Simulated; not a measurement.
BrNa, an active-space calculation

Computed with the Python package of the program (0.2.0).

The cells in order, each with its output:

In [1]:
```python
import dft as az
```

In [2]:
```python
BASIS_SET = "def2-SVP"
```

In [3]:
```python
geometry_ang = [
    ("Na", (0.0, 0.0, 0.0)),
    ("Br", (0.0, 0.0, 2.69)),
]
system = az.Crystal.molecule()
for symbol, xyz in geometry_ang:
    system = system.atom(symbol, xyz)
```

In [4]:
```python
calculation = (
    system.calculation()
    .basis(gaussian=BASIS_SET)
    .scf(lower_state_search="off")
    .correlation(active_electrons=6, active_orbitals=6)
)
for method in [None]:
    r = (calculation if method is None else calculation.correlation(method)).run().report
    space = r["configurations"]
    state = space["states"][0]
    print(method or "casscf", f"total {r['free_energy_ev'] / 27.211386246:.6f} Ha, active-space state {state['energy']['hartree']:.6f} Ha, mean field {r['reference_energy_ev'] / 27.211386246:.6f} Ha")
    print("  determinants", state["n_determinants"], " natural occupations", [round(n, 3) for n in space["natural_occupations"]])
```
```text
casscf total -2734.015711 Ha, active-space state -2734.015711 Ha, mean field -2733.975666 Ha
  determinants 400  natural occupations [1.989, 1.989, 1.978, 0.015, 0.014, 0.014]
```

The settings weren't tested for convergence. The geometry is a force-field or estimated start, not a minimum of this method, and the basis set is short of its limit. The active space starts as a window about the frontier orbitals and is then optimised, not chosen by chemistry. Finished in 1.6 s on 1 thread of Arm Neoverse N1, on a shared host, peak memory 0.15 GiB.

(Lines on the test bed's own set-up are left out of the output.)
